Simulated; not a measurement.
# La3Ga2Au4 (element-swapped structure): how the settings move a single-point run

Question: which choices in the input matter for La3Ga2Au4 (element-swapped structure)?

Computed with an electronic-structure code (reference: DFT r2SCAN, plane waves, PAW, scalar-relativistic, no spin polarisation, unless a step's input says otherwise).

1 further run of the same task is left out (set aside as unsound or not needed).

## (1) Starting point

Symmetry: C2/m, No. 12, monoclinic system. The conventional cell has a = 8.813 Å, b = 4.455 Å, c = 10.833 Å, α = 90.00°, β = 99.32°, γ = 90.00°. Au (site symmetry m) has 2 La at 2.64 Å and 2 Au at 2.83 to 2.84 Å as nearest neighbours. Around La (site symmetry m) lie 2 Ga at 2.48 Å. Ga (site symmetry m) has 2 La at 2.48 Å and 1 Au at 2.60 Å as nearest neighbours. La (site symmetry 2/m) is surrounded by 6 Au at 2.64 to 3.03 Å. Au (site symmetry m) is surrounded by 3 Ga at 2.60 to 2.99 Å and 1 Au at 2.83 Å.

As a file:

```cif
data_structure
_symmetry_space_group_name_H-M 'P 1'
_symmetry_Int_Tables_number 1
_cell_length_a 10.8332
_cell_length_b 4.4554
_cell_length_c 4.9375
_cell_angle_alpha 63.180
_cell_angle_beta 81.690
_cell_angle_gamma 90.000
_cell_volume 209.87
loop_
_atom_site_label
_atom_site_type_symbol
_atom_site_fract_x
_atom_site_fract_y
_atom_site_fract_z
_atom_site_occupancy
Au1 Au 0.91440 0.35990 0.28020 1
Au2 Au 0.08560 0.64010 0.71980 1
La1 La 0.62390 0.37900 0.24200 1
La2 La 0.37610 0.62100 0.75800 1
Ga1 Ga 0.32130 0.21400 0.57200 1
Ga2 Ga 0.67870 0.78600 0.42800 1
La3 La 0.00000 0.00000 0.00000 1
Au3 Au 0.73950 0.08430 0.83140 1
Au4 Au 0.26050 0.91570 0.16860 1
```

## (2) Reference

input.yaml

```yaml
crystal:
  lattice:
    - [-10.833213, 0.0, 0.0]
    - [0.0, 0.0, 4.4554]
    - [-0.713602, 4.348196, 2.2277]
  atoms:
    - { symbol: Au, position: [0.9144, 0.3599, 0.2802] }
    - { symbol: Au, position: [0.0856, 0.6401, 0.7198] }
    - { symbol: La, position: [0.6239, 0.379, 0.242] }
    - { symbol: La, position: [0.3761, 0.621, 0.758] }
    - { symbol: Ga, position: [0.3213, 0.214, 0.572] }
    - { symbol: Ga, position: [0.6787, 0.786, 0.428] }
    - { symbol: La, position: [0.0, 0.0, 0.0] }
    - { symbol: Au, position: [0.7395, 0.0843, 0.8314] }
    - { symbol: Au, position: [0.2605, 0.9157, 0.1686] }
  symmetry: { tolerance: 0.0003 }
kpoints:
  mp_grid: { grid: [2, 5, 5], shift: [0, 0, 0] }
magnetization:
  spin_polarized: false
scf:
  occupations: { method: fermi_dirac, width: 0.0179 }
hamiltonian:
  pseudopotentials: { kind: paw }
  xc: r2scan
basis:
  ecutwfc: 500
output:
  forces: true
  stress: true
  eigenvalues: true
```

The run is started by

```
$ dft run input.yaml --threads 1 --pin off --max-ram 2560MiB --backend cpu --events-out ev --progress --plain --runs-dir out
```

The program printed, cut to the lines that bear on the results:

```text
Warning: RAYON_NUM_THREADS=1 ignored (pool sized by the plan → 1); use --threads N
[...]
Pseudopotentials: kind: paw
Pseudopotential: Au, paw, valence charge 19, recommended cutoff 500 eV (meta_gga), Au.paw
Pseudopotential: La, paw, valence charge 11, recommended cutoff 500 eV (meta_gga), La.paw
Pseudopotential: Ga, paw, valence charge 13, recommended cutoff 500 eV (meta_gga), Ga.paw
Functional definition: r2SCAN
[...]
Crystal: 9 atoms, lattice volume = 209.871 Å³
Basis set: ecut = 500 eV, 5317 PW (Γ), exchange–correlation on 320×144×160 points (64 copies of the dense FFT grid, shifted against one another)
Bands: 81, of which v1, the nominal top of the filled ones, is band 68 counted from 1 (67 counted from 0)
Symmetry: 4 space group operations
Space group: C2/m (ITA 12), of the structure as read, at distance tolerance 1.8e-3 Å
k-points: 18 of 50
[...]
SCF iter   1: F=—  HF=-79027.389958 eV  |F-HF|=—  |Δ(HF+E_count)|=         —  Δρ=1.20e-2  dr2=5.29e-1  dr2_τ=1.32e-1  ethr=1.77e-3  ⟨swp⟩=8.9  Hψ=6025  notcnv=0  defer=8
[...]
SCF iter  10: F=-79027.593499 eV  HF=-79027.593499 eV  |F-HF|=1.35e-8  |Δ(HF+E_count)|=   4.44e-8  Δρ=3.52e-6  dr2=5.96e-8  dr2_τ=4.25e-9  ethr=7.41e-11  ⟨swp⟩=15.7  Hψ=7847  notcnv=0
[...]
SCF converged after 10 iterations
Free energy (F): -79027.593499 eV
[...]
E sigma→0 (E₀):  -79027.590835 eV
Entropy (-TS):   -0.005328 eV (-0.592 meV/atom)
Fermi energy:    14.250235 eV
[...]
--- Forces (eV/Å), atoms counted from 1 ---
  atom   1  Au     1.19629657     2.62720888     0.00000000
  atom   2  Au    -1.19629657    -2.62720888    -0.00000000
  atom   3  La     2.70559169    -2.80311986    -0.00000000
  atom   4  La    -2.70559169     2.80311986     0.00000000
  atom   5  Ga     2.62944613    -3.35667139    -0.00000000
  atom   6  Ga    -2.62944613     3.35667139     0.00000000
  atom   7  La     0.00000000     0.00000000     0.00000000
  atom   8  Au     0.26361730    -0.84138346    -0.00000000
[...]
--- Stress (GPa, compression-positive) ---
        6.441160      -0.812872      -0.000000
       -0.812872       7.331817       0.000000
       -0.000000       0.000000      41.725435
  P = ⅓ Tr σ = 18.4995 GPa (184.995 kbar)
--- Band table (eV; the first three rows and the last of 18) ---
[...]
```

Wall time 40 s (1 thread of an x86-64 CPU, shared host); peak memory 1.2 GiB.

## (3) Changing settings: xc pbe

input.yaml, as its differences from that of step 2:

```diff
@@ -24,3 +24,3 @@
   pseudopotentials: { kind: paw }
-  xc: r2scan
+  xc: pbe
 basis:
```

The run is started by

```
$ dft run input.yaml --threads 1 --pin off --max-ram 2560MiB --backend cpu --events-out ev --progress --plain --runs-dir out
```

The program printed, cut to the lines that bear on the results:

```text
Warning: RAYON_NUM_THREADS=1 ignored (pool sized by the plan → 1); use --threads N
[...]
[... 1 set-up line as earlier in the session ...]
Pseudopotential: Au, paw, valence charge 19, recommended cutoff 420 eV (normal), Au.paw
Pseudopotential: La, paw, valence charge 11, recommended cutoff 420 eV (normal), La.paw
Pseudopotential: Ga, paw, valence charge 13, recommended cutoff 420 eV (normal), Ga.paw
Functional definition: PBE
[...]
Crystal: 9 atoms, lattice volume = 209.871 Å³
Basis set: ecut = 500 eV, 5317 PW (Γ), exchange–correlation on 160×72×80 points (8 copies of the dense FFT grid, shifted against one another)
Bands: 81, of which v1, the nominal top of the filled ones, is band 68 counted from 1 (67 counted from 0)
[... 2 set-up lines as earlier in the session ...]
k-points: 18 of 50
[...]
SCF converged after 10 iterations
Free energy (F): -78912.179347 eV
[...]
E sigma→0 (E₀):  -78912.176795 eV
Entropy (-TS):   -0.005102 eV (-0.567 meV/atom)
Fermi energy:    14.248264 eV
[...]
--- Forces (eV/Å), atoms counted from 1 ---
  atom   1  Au     1.18654676     2.56340537     0.00000000
  atom   2  Au    -1.18654676    -2.56340537    -0.00000000
  atom   3  La     2.81564817    -2.77109155    -0.00000000
  atom   4  La    -2.81564817     2.77109155     0.00000000
  atom   5  Ga     2.60193111    -3.42726948    -0.00000000
  atom   6  Ga    -2.60193111     3.42726948     0.00000000
  atom   7  La     0.00000000     0.00000000     0.00000000
  atom   8  Au     0.28381304    -0.84494929    -0.00000000
[...]
--- Stress (GPa, compression-positive) ---
        7.199703      -0.549820       0.000000
       -0.549820       9.171745       0.000000
        0.000000       0.000000      42.397520
  P = ⅓ Tr σ = 19.5897 GPa (195.897 kbar)
--- Band table (eV; the first three rows and the last of 18) ---
[...]
```

It took 24 s on 1 thread of an x86-64 CPU, shared host; peak memory 0.76 GiB.

A change of functional puts the total energy on another scale; the pressure goes from 18.5 to 19.6 GPa and the largest force goes from 4.26 to 4.30 eV/Å. At this fixed cell a higher pressure means that this functional prefers a larger volume than the reference. Cost: 24 s against 40 s.

## (4) Changing settings: symmetry.detect false, occupations.method methfessel_paxton, occupations.width 0.001, xc revpbe, tolerance left out

input.yaml, as its differences from that of step 2:

```diff
@@ -15,3 +15,3 @@
     - { symbol: Au, position: [0.2605, 0.9157, 0.1686] }
-  symmetry: { tolerance: 0.0003 }
+  symmetry: { detect: false }
 kpoints:
@@ -21,6 +21,6 @@
 scf:
-  occupations: { method: fermi_dirac, width: 0.0179 }
+  occupations: { method: methfessel_paxton, width: 0.001 }
 hamiltonian:
   pseudopotentials: { kind: paw }
-  xc: r2scan
+  xc: revpbe
 basis:
```

The run is started by

```
$ dft run input.yaml --threads 1 --pin off --max-ram 2560MiB --backend cpu --events-out ev --progress --plain --runs-dir out
```

The program printed, cut to the lines that bear on the results:

```text
Warning: RAYON_NUM_THREADS=1 ignored (pool sized by the plan → 1); use --threads N
[...]
[... 4 set-up lines as earlier in the session ...]
Functional definition: revPBE
[...]
Crystal: 9 atoms, lattice volume = 209.871 Å³
Basis set: ecut = 500 eV, 5317 PW (Γ), exchange–correlation on 160×72×80 points (8 copies of the dense FFT grid, shifted against one another)
Bands: 81, of which v1, the nominal top of the filled ones, is band 68 counted from 1 (67 counted from 0)
Symmetry: 1 space group operations
k-points: 26 of 50 (time reversal used)
[...]
Free energy (F): -78980.813867 eV
[...]
E sigma→0 (E₀):  -78980.813864 eV
Entropy (-TS):   -0.000011 eV (-0.001 meV/atom)
Fermi energy:    14.333346 eV
[...]
--- Forces (eV/Å), atoms counted from 1 ---
  atom   1  Au     1.18735297     2.59315626     0.00000025
  atom   2  Au    -1.18732988    -2.59315221    -0.00000040
  atom   3  La     2.89080072    -2.80182391    -0.00000060
  atom   4  La    -2.89079567     2.80182579     0.00000062
  atom   5  Ga     2.63446914    -3.47440490    -0.00000023
  atom   6  Ga    -2.63446986     3.47440477     0.00000022
  atom   7  La    -0.00000551     0.00000037    -0.00000008
  atom   8  Au     0.29427773    -0.85105940    -0.00000085
[...]
--- Stress (GPa, compression-positive) ---
        8.629173      -0.542724      -0.000001
       -0.542723      10.879384       0.000000
       -0.000001       0.000000      44.270973
  P = ⅓ Tr σ = 21.2598 GPa (212.598 kbar)
--- Band table (eV; the first three rows and the last of 26) ---
[...]
```

It took 54 s on 1 thread of an x86-64 CPU, shared host; peak memory 0.78 GiB.

After a change of functional the difference of the totals has no physical meaning; the pressure goes from 18.5 to 21.3 GPa and the largest force goes from 4.26 to 4.36 eV/Å. The smearing changed too.

## (5) Changed: dr2_threshold 1.0e-05, dispersion d3bj

input.yaml, as its differences from that of step 2:

```diff
@@ -22,2 +22,3 @@
   occupations: { method: fermi_dirac, width: 0.0179 }
+  convergence: { dr2_threshold: 1.0e-05 }
 hamiltonian:
@@ -25,2 +26,3 @@
   xc: r2scan
+  dispersion: d3bj
 basis:
@@ -31 +33,5 @@
   eigenvalues: true
+  write_density: true
+  write_potential: true
+  elf: true
+  volumetric_format: npy
```

The run is started by

```
$ dft run input.yaml --threads 1 --pin off --max-ram 2560MiB --backend cpu --events-out ev --progress --plain --runs-dir out
```

The program printed, cut to the lines that bear on the results:

```text
Warning: the engine holds no damping parameters fitted to this dispersion correction and functional, so the run takes those fitted to r2scan beside the three-body term, which d3bj leaves out (hamiltonian.dispersion, under Limitations)
Warning: scf.convergence.dr2_threshold = 1e-5 eV is looser than this run's default, which is 1e-7 eV or tighter. The error in the forces grows as the threshold's square root, so leave the key out unless less accurate forces are enough
Warning: output.stress: scf.convergence.dr2_threshold = 1e-5 eV is looser than the 9e-10 eV advised for a printed stress (1e-10 eV for each atom of the cell: 9). What an SCF threshold leaves in a stress goes as its square root, and in the free energy as the threshold itself, and one [...]
Warning: RAYON_NUM_THREADS=1 ignored (pool sized by the plan → 1); use --threads N
[...]
[... 5 set-up lines as earlier in the session ...]
[...]
Crystal: 9 atoms, lattice volume = 209.871 Å³
[...]
[... 2 set-up lines as earlier in the session ...]
k-points: 18 of 50
[...]
SCF iter   1: F=—  HF=-79029.438240 eV  |F-HF|=—  |Δ(HF+E_count)|=         —  Δρ=1.20e-2  dr2=5.29e-1  dr2_τ=1.32e-1  ethr=1.77e-3  ⟨swp⟩=8.9  Hψ=6025  notcnv=0  defer=8
[...]
SCF iter   7: F=-79029.641780 eV  HF=-79029.641778 eV  |F-HF|=1.23e-6  |Δ(HF+E_count)|=   1.59e-5  Δρ=3.85e-5  dr2=5.76e-6  dr2_τ=9.64e-8  ethr=7.41e-9  ⟨swp⟩=22.4  Hψ=16804  notcnv=0
[...]
SCF converged after 7 iterations
Free energy (F): -79029.641780 eV
[...]
E sigma→0 (E₀):  -79029.639117 eV
Entropy (-TS):   -0.005326 eV (-0.592 meV/atom)
Fermi energy:    14.250361 eV
[...]
--- Forces (eV/Å), atoms counted from 1 ---
  atom   1  Au     1.19245352     2.62463532     0.00000000
  atom   2  Au    -1.19245352    -2.62463532    -0.00000000
  atom   3  La     2.70389938    -2.80189421    -0.00000000
  atom   4  La    -2.70389938     2.80189421     0.00000000
  atom   5  Ga     2.63062160    -3.35545582    -0.00000000
  atom   6  Ga    -2.63062160     3.35545582     0.00000000
  atom   7  La     0.00000000     0.00000000     0.00000000
  atom   8  Au     0.25926565    -0.84118530    -0.00000000
[...]
--- Stress (GPa, compression-positive) ---
        4.867393      -0.817443      -0.000000
       -0.817446       5.745670       0.000000
       -0.000000       0.000000      40.139064
  P = ⅓ Tr σ = 16.9174 GPa (169.174 kbar)
--- Band table (eV; the first three rows and the last of 18) ---
[...]
```

Run time: 45 s. Hardware: 1 thread of an x86-64 CPU, shared host; peak memory 1.1 GiB.

The energy moves by -227.6 meV/atom, nearly all of it the dispersion term itself (-227.6 meV/atom); that offset belongs to the model and is no gain or loss of stability; the pressure goes from 18.5 to 16.9 GPa. The damping parameters are borrowed, as the log notes.

## (6) Comparison

```tsv
run	ending	energy change	pressure (GPa)	gap (eV)	force (eV/Å)	cycles	time
reference	converged	0	18.5	0.00	4.26	10	40 s
1: xc pbe	converged	not comparable	19.6	0.00	4.30	10	24 s
2: symmetry.detect false, occupations.method methfessel_paxton, occupations.width 0.001, xc revpbe, tolerance left out	converged	not comparable	21.3	0.00	4.36	10	54 s
3: dr2_threshold 1.0e-05, dispersion d3bj	converged	-227.6 meV/atom (offset of the dispersion model)	16.9	0.00	4.26	7	45 s
```

Times don't compare one to one where runs were asked for different outputs or read a saved state (see the inputs); cycles may leave out searches for a lower state.

Residual by cycle in the longest SCF loop of each run; runs are numbered as in the table. The quantity is the density residual dr2, in eV.

```tsv
cycle	reference	run 1	run 2	run 3
1	0.529	0.421	0.416	0.529
2	0.121	0.0807	0.0792	0.121
3	0.0305	0.00908	0.00611	0.0305
4	0.00464	0.00139	3.7e-4	0.00464
5	5.3e-4	1.1e-4	6.9e-5	5.3e-4
6	4.8e-5	1.1e-4	1.5e-5	4.7e-5
7	5.8e-6	8.8e-6	3.6e-6	5.8e-6
8	1.2e-6	5.6e-7	3.5e-6	-
9	1.5e-7	1.0e-7	2.4e-7	-
10	6.0e-8	8.3e-9	1.9e-8	-
```

What this shows: The structure is not at rest: the sound run finds 18 GPa, so these are no properties of the relaxed crystal. 

Caveats on the reference run: it is run without spin, though an odd electron count or open d shells could carry moments; its mesh is coarse for a cell with so small a gap or none; the structure is made up and not relaxed.
